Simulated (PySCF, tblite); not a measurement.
# C2H7FGeO, a complex of two parts: infrared bands, NMR shifts, interaction energy, spin-spin couplings and electronic excitations, part 3 of 4

tblite 0.8.0 and PySCF 2.14.0. Atoms count from 0, parts from 1. Earlier steps stand in the parts before.

## 7. Counterpoise and decomposition: wB97M-D3(BJ)/def2-SVPD

Job settings and geometry (Å):

```
{"job": {"kind": "inter", "xc": "wB97M-D3(BJ)", "basis": "def2-SVPD"}, "charge": 0, "multiplicity": 1, "parts": [{"atoms": "0-4", "charge": 0, "multiplicity": 1}, {"atoms": "5-11", "charge": 0, "multiplicity": 1}]}
Ge    -0.643618     0.043133    -0.237991
F     -0.092781    -0.272825    -1.870562
H     -2.040100     0.540267    -0.378422
H     -0.386519    -1.214089     0.515233
H      0.307106     1.142939     0.157765
C     -2.722407    -1.954171    -2.423189
C     -1.775350    -2.948629    -1.927145
O     -2.274371    -1.938946    -1.099643
H     -3.765208    -2.221614    -2.553846
H     -2.358361    -1.147306    -3.047052
H     -0.729717    -2.857533    -2.193847
H     -2.120560    -3.949653    -1.692905
```

Method: wB97M-D3(BJ)/def2-SVPD interaction energy, counterpoise and uncorrected, gas phase.

Output:

```text
part 1, own basis, geometry of the cluster
coarse grid: 20136 points
cycle   1  E = -2178.2960831998  dE = -7.075e-01  |g| = 6.323e-01  |ddm| = 2.155e+00
cycle   2  E = -2178.2755400836  dE =  2.054e-02  |g| = 7.910e-01  |ddm| = 9.261e-01
cycle   3  E = -2178.3649192612  dE = -8.938e-02  |g| = 4.753e-02  |ddm| = 4.604e-01
cycle   4  E = -2178.3652110698  dE = -2.918e-04  |g| = 2.266e-02  |ddm| = 7.441e-02
cycle   5  E = -2178.3652790304  dE = -6.796e-05  |g| = 2.436e-03  |ddm| = 1.913e-02
cycle   6  E = -2178.3652812412  dE = -2.211e-06  |g| = 3.640e-04  |ddm| = 7.599e-03
final grid: 40760 points
cycle   7  E = -2178.3652627400  dE = -6.374e-08  |g| = 3.489e-04  |ddm| = 1.382e-03
cycle   8  E = -2178.3652627379  dE =  2.126e-09  |g| = 4.003e-04  |ddm| = 4.946e-04
cycle   9  E = -2178.3652627614  dE = -2.348e-08  |g| = 1.874e-05  |ddm| = 2.291e-04
cycle  10  E = -2178.3652627616  dE = -2.274e-10  |g| = 9.264e-06  |ddm| = 6.796e-05
converged SCF energy = -2178.3652627616

part 2, own basis, geometry of the cluster
coarse grid: 25432 points
cycle   1  E = -153.6473163720  dE =  5.760e-01  |g| = 5.454e-01  |ddm| = 3.071e+00
cycle   2  E = -153.6310906821  dE =  1.623e-02  |g| = 6.619e-01  |ddm| = 9.807e-01
cycle   3  E = -153.7099829679  dE = -7.889e-02  |g| = 3.392e-02  |ddm| = 4.894e-01
cycle   4  E = -153.7102072328  dE = -2.243e-04  |g| = 1.116e-02  |ddm| = 3.917e-02
cycle   5  E = -153.7102378464  dE = -3.061e-05  |g| = 3.451e-03  |ddm| = 1.844e-02
cycle   6  E = -153.7102411386  dE = -3.292e-06  |g| = 3.235e-04  |ddm| = 4.820e-03
final grid: 55112 points
cycle   7  E = -153.7101961203  dE = -8.737e-08  |g| = 1.790e-04  |ddm| = 2.532e-03
cycle   8  E = -153.7101961306  dE = -1.032e-08  |g| = 1.334e-04  |ddm| = 4.914e-04
cycle   9  E = -153.7101961347  dE = -4.110e-09  |g| = 3.976e-05  |ddm| = 1.827e-04
cycle  10  E = -153.7101961353  dE = -5.881e-10  |g| = 1.917e-05  |ddm| = 9.213e-05
converged SCF energy = -153.7101961353

part 1, own basis, relaxed alone
coarse grid: 20136 points
cycle   1  E = -2178.2975422017  dE = -6.904e-01  |g| = 6.292e-01  |ddm| = 2.170e+00
cycle   2  E = -2178.2789714234  dE =  1.857e-02  |g| = 7.790e-01  |ddm| = 9.186e-01
cycle   3  E = -2178.3651619837  dE = -8.619e-02  |g| = 4.592e-02  |ddm| = 4.549e-01
cycle   4  E = -2178.3654372218  dE = -2.752e-04  |g| = 2.227e-02  |ddm| = 7.387e-02
cycle   5  E = -2178.3655024031  dE = -6.518e-05  |g| = 2.444e-03  |ddm| = 1.874e-02
cycle   6  E = -2178.3655045399  dE = -2.137e-06  |g| = 3.525e-04  |ddm| = 7.550e-03
final grid: 40760 points
cycle   7  E = -2178.3655184638  dE = -6.596e-08  |g| = 4.193e-04  |ddm| = 1.710e-03
cycle   8  E = -2178.3655184582  dE =  5.567e-09  |g| = 4.870e-04  |ddm| = 5.830e-04
cycle   9  E = -2178.3655184930  dE = -3.481e-08  |g| = 1.645e-05  |ddm| = 2.745e-04
cycle  10  E = -2178.3655184932  dE = -1.742e-10  |g| = 8.488e-06  |ddm| = 7.058e-05
converged SCF energy = -2178.3655184932

part 2, own basis, relaxed alone
coarse grid: 25432 points
cycle   1  E = -153.6481808097  dE =  5.794e-01  |g| = 5.415e-01  |ddm| = 3.066e+00
cycle   2  E = -153.6331612001  dE =  1.502e-02  |g| = 6.533e-01  |ddm| = 9.688e-01
cycle   3  E = -153.7098935970  dE = -7.673e-02  |g| = 3.408e-02  |ddm| = 4.834e-01
cycle   4  E = -153.7101190986  dE = -2.255e-04  |g| = 1.115e-02  |ddm| = 3.887e-02
cycle   5  E = -153.7101496486  dE = -3.055e-05  |g| = 3.452e-03  |ddm| = 1.841e-02
cycle   6  E = -153.7101529368  dE = -3.288e-06  |g| = 3.189e-04  |ddm| = 4.798e-03
final grid: 55112 points
cycle   7  E = -153.7100906004  dE = -8.568e-08  |g| = 1.843e-04  |ddm| = 2.614e-03
cycle   8  E = -153.7100906102  dE = -9.835e-09  |g| = 1.430e-04  |ddm| = 4.753e-04
cycle   9  E = -153.7100906147  dE = -4.528e-09  |g| = 3.926e-05  |ddm| = 1.839e-04
cycle  10  E = -153.7100906153  dE = -5.668e-10  |g| = 1.876e-05  |ddm| = 8.755e-05
converged SCF energy = -153.7100906153

cluster
final grid: 95872 points
cycle   1  E = -2332.0805249386  dE = -8.165e-03  |g| = 3.190e-02  |ddm| = 1.005e+00
cycle   2  E = -2332.0810946988  dE = -5.698e-04  |g| = 1.863e-02  |ddm| = 1.709e-01
cycle   3  E = -2332.0811807862  dE = -8.609e-05  |g| = 9.566e-03  |ddm| = 3.491e-02
cycle   4  E = -2332.0812099341  dE = -2.915e-05  |g| = 2.803e-03  |ddm| = 2.665e-02
cycle   5  E = -2332.0812119431  dE = -2.009e-06  |g| = 5.151e-04  |ddm| = 4.911e-03
cycle   6  E = -2332.0812120658  dE = -1.227e-07  |g| = 2.195e-04  |ddm| = 2.066e-03
cycle   7  E = -2332.0812120780  dE = -1.225e-08  |g| = 6.826e-05  |ddm| = 5.045e-04
cycle   8  E = -2332.0812120796  dE = -1.611e-09  |g| = 2.569e-05  |ddm| = 1.545e-04
cycle   9  E = -2332.0812120798  dE = -1.969e-10  |g| = 8.191e-06  |ddm| = 5.317e-05
converged SCF energy = -2332.0812120798

part 1 in the basis of the cluster
final grid: 95872 points
cycle   1  E = -2178.3662835501  dE = -1.025e-03  |g| = 5.499e-03  |ddm| = 7.201e-01
cycle   2  E = -2178.3662986000  dE = -1.505e-05  |g| = 1.168e-03  |ddm| = 9.850e-02
cycle   3  E = -2178.3662990831  dE = -4.832e-07  |g| = 1.021e-03  |ddm| = 1.743e-02
cycle   4  E = -2178.3662992289  dE = -1.458e-07  |g| = 1.033e-04  |ddm| = 1.304e-03
cycle   5  E = -2178.3662992323  dE = -3.409e-09  |g| = 4.956e-05  |ddm| = 5.992e-04
cycle   6  E = -2178.3662992327  dE = -4.202e-10  |g| = 1.149e-05  |ddm| = 1.124e-04
converged SCF energy = -2178.3662992327

part 2 in the basis of the cluster
final grid: 95872 points
cycle   1  E = -153.7111389294  dE = -9.449e-04  |g| = 5.707e-03  |ddm| = 6.060e-01
cycle   2  E = -153.7111558820  dE = -1.695e-05  |g| = 1.314e-03  |ddm| = 7.524e-02
cycle   3  E = -153.7111564874  dE = -6.054e-07  |g| = 1.166e-03  |ddm| = 1.279e-02
cycle   4  E = -153.7111567506  dE = -2.632e-07  |g| = 1.794e-04  |ddm| = 1.546e-03
cycle   5  E = -153.7111567619  dE = -1.133e-08  |g| = 6.290e-05  |ddm| = 5.459e-04
cycle   6  E = -153.7111567639  dE = -1.959e-09  |g| = 1.094e-05  |ddm| = 2.379e-04
cycle   7  E = -153.7111567640  dE = -1.075e-10  |g| = 2.872e-06  |ddm| = 3.425e-05
converged SCF energy = -153.7111567640

Interaction energy (kcal/mol)
  counterpoise       -4.471
  uncorrected        -5.728
  dispersion part    -2.114
  deformation         0.097
  binding            -4.374

Decomposition of the uncorrected value (kcal/mol)
  electrostatic     -13.009
  Pauli              14.950
  orbital            -5.555
  dispersion         -2.114

Charge of each part in the cluster: -0.028 0.028
```

Wall time 2.2 min (1 thread of Intel Xeon at 2.50GHz, shared host); peak memory 0.62 GiB.

Counterpoise interaction energy: -4.47 kcal/mol.

## 8. NMR shieldings: B97-D/6-31G*

Settings changed since step 7:

```diff
@@ -1,2 +1,2 @@
-{"job": {"kind": "inter", "xc": "wB97M-D3(BJ)", "basis": "def2-SVPD"}, "charge": 0, "multiplicity": 1, "parts": [{"atoms": "0-4", "charge": 0, "multiplicity": 1}, {"atoms": "5-11", "charge": 0, "multiplicity": 1}]}
+{"job": {"kind": "nmr", "xc": "B97-D", "basis": "6-31G*", "pop": true, "scf": {"aux": "def2-universal-jkfit"}, "grid": 3}, "charge": 0, "multiplicity": 1, "parts": [{"atoms": "0-4", "charge": 0, "multiplicity": 1}, {"atoms": "5-11", "charge": 0, "multiplicity": 1}]}
 Ge    -0.643618     0.043133    -0.237991
```

Level: GIAO B97-D/6-31G* NMR shielding, non-relativistic, gas phase.

Output:

```text
final grid: 145880 points
cycle   1  E = -2332.8894958260  dE = -1.032e-01  |g| = 9.017e-01  |ddm| = 3.061e+00
cycle   2  E = -2332.2124492679  dE =  6.770e-01  |g| = 2.122e+00  |ddm| = 2.638e+00
cycle   3  E = -2333.0330889269  dE = -8.206e-01  |g| = 1.464e-01  |ddm| = 2.020e+00
cycle   4  E = -2333.0357226030  dE = -2.634e-03  |g| = 1.121e-01  |ddm| = 2.361e-01
cycle   5  E = -2333.0378448873  dE = -2.122e-03  |g| = 3.662e-02  |ddm| = 1.052e-01
cycle   6  E = -2333.0380906497  dE = -2.458e-04  |g| = 9.377e-03  |ddm| = 2.858e-02
cycle   7  E = -2333.0381080445  dE = -1.739e-05  |g| = 1.040e-03  |ddm| = 7.460e-03
cycle   8  E = -2333.0381082549  dE = -2.103e-07  |g| = 2.286e-04  |ddm| = 1.042e-03
cycle   9  E = -2333.0381082653  dE = -1.044e-08  |g| = 5.733e-05  |ddm| = 2.561e-04
cycle  10  E = -2333.0381082657  dE = -4.329e-10  |g| = 1.687e-05  |ddm| = 4.853e-05
converged SCF energy = -2333.0381082657

GIAO shielding tensors (ppm)
atom      isotropic    diamagn.    paramagn.     s11        s22        s33       span
  0 Ge    1511.116    2761.514   -1250.399   1399.404   1435.745   1698.198    298.794
  1 F      439.069     469.893     -30.823    397.965    453.509    465.735     67.770
  2 H       26.671      31.002      -4.331     19.755     23.771     36.488     16.734
  3 H       26.669      31.579      -4.910     19.751     23.763     36.494     16.742
  4 H       26.850      30.485      -3.635     19.723     22.284     38.542     18.819
  5 C      153.453     254.014    -100.562    105.537    165.872    188.948     83.411
  6 C      153.460     251.703     -98.243    105.478    165.897    189.005     83.526
  7 O      329.777     387.316     -57.538    184.264    392.123    412.944    228.680
  8 H       30.027      27.772       2.255     24.545     27.113     38.423     13.878
  9 H       29.847      31.388      -1.541     23.641     30.156     35.744     12.102
 10 H       29.838      31.572      -1.735     23.608     30.166     35.739     12.131
 11 H       30.030      27.863       2.167     24.550     27.113     38.427     13.877

== part 1 alone, relaxed ==
final grid: 64328 points
cycle   1  E = -2179.2686564368  dE = -5.137e-01  |g| = 7.180e-01  |ddm| = 1.914e+00
cycle   2  E = -2178.6832178148  dE =  5.854e-01  |g| = 1.956e+00  |ddm| = 2.184e+00
cycle   3  E = -2179.3550076810  dE = -6.718e-01  |g| = 7.985e-02  |ddm| = 1.764e+00
cycle   4  E = -2179.3556003580  dE = -5.927e-04  |g| = 7.071e-02  |ddm| = 1.237e-01
cycle   5  E = -2179.3561629485  dE = -5.626e-04  |g| = 1.023e-02  |ddm| = 3.690e-02
cycle   6  E = -2179.3561881896  dE = -2.524e-05  |g| = 1.292e-03  |ddm| = 1.053e-02
cycle   7  E = -2179.3561885086  dE = -3.190e-07  |g| = 2.456e-04  |ddm| = 1.275e-03
cycle   8  E = -2179.3561885228  dE = -1.420e-08  |g| = 1.613e-05  |ddm| = 2.879e-04
cycle   9  E = -2179.3561885228  dE = -5.957e-11  |g| = 2.857e-06  |ddm| = 1.800e-05
converged SCF energy = -2179.3561885228

GIAO shielding tensors (ppm)
atom      isotropic    diamagn.    paramagn.     s11        s22        s33       span
  0 Ge    1500.370    2759.440   -1259.070   1395.777   1395.805   1709.530    313.753
  1 F      423.953     466.413     -42.460    364.236    453.747    453.874     89.638
  2 H       26.710      28.744      -2.034     19.913     22.511     37.707     17.794
  3 H       26.709      28.741      -2.032     19.914     22.509     37.705     17.791
  4 H       26.708      28.740      -2.032     19.914     22.509     37.702     17.788

== part 2 alone, relaxed ==
final grid: 81552 points
cycle   1  E = -153.6014509588  dE =  3.983e-01  |g| = 6.094e-01  |ddm| = 2.401e+00
cycle   2  E = -153.3306510428  dE =  2.708e-01  |g| = 1.297e+00  |ddm| = 1.937e+00
cycle   3  E = -153.6757331953  dE = -3.451e-01  |g| = 1.164e-01  |ddm| = 1.458e+00
cycle   4  E = -153.6784448466  dE = -2.712e-03  |g| = 4.948e-02  |ddm| = 1.303e-01
cycle   5  E = -153.6790289401  dE = -5.841e-04  |g| = 6.916e-03  |ddm| = 4.735e-02
cycle   6  E = -153.6790394133  dE = -1.047e-05  |g| = 4.823e-04  |ddm| = 5.689e-03
cycle   7  E = -153.6790394748  dE = -6.146e-08  |g| = 2.680e-05  |ddm| = 6.701e-04
cycle   8  E = -153.6790394750  dE = -1.742e-10  |g| = 8.815e-06  |ddm| = 3.608e-05
converged SCF energy = -153.6790394750

GIAO shielding tensors (ppm)
atom      isotropic    diamagn.    paramagn.     s11        s22        s33       span
  0 C      153.438     249.378     -95.941    104.414    165.225    190.674     86.260
  1 C      153.441     249.381     -95.940    104.408    165.248    190.668     86.260
  2 O      340.923     388.662     -47.739    192.115    414.915    415.739    223.623
  3 H       30.056      29.462       0.594     24.778     27.884     37.506     12.728
  4 H       30.058      29.465       0.593     24.779     27.886     37.510     12.731
  5 H       30.057      29.463       0.594     24.779     27.884     37.509     12.730
  6 H       30.057      29.463       0.594     24.779     27.883     37.508     12.728
```

Run time: 67 s. Hardware: 1 thread of Intel Xeon at 2.50GHz, shared host; peak memory 0.57 GiB.

In short: σ C5 153.5, Ge0 1511, F1 439.1, O7 329.8, H2 26.67, H4 26.85 ppm (means over like atoms).

[end of part 3 of 4]
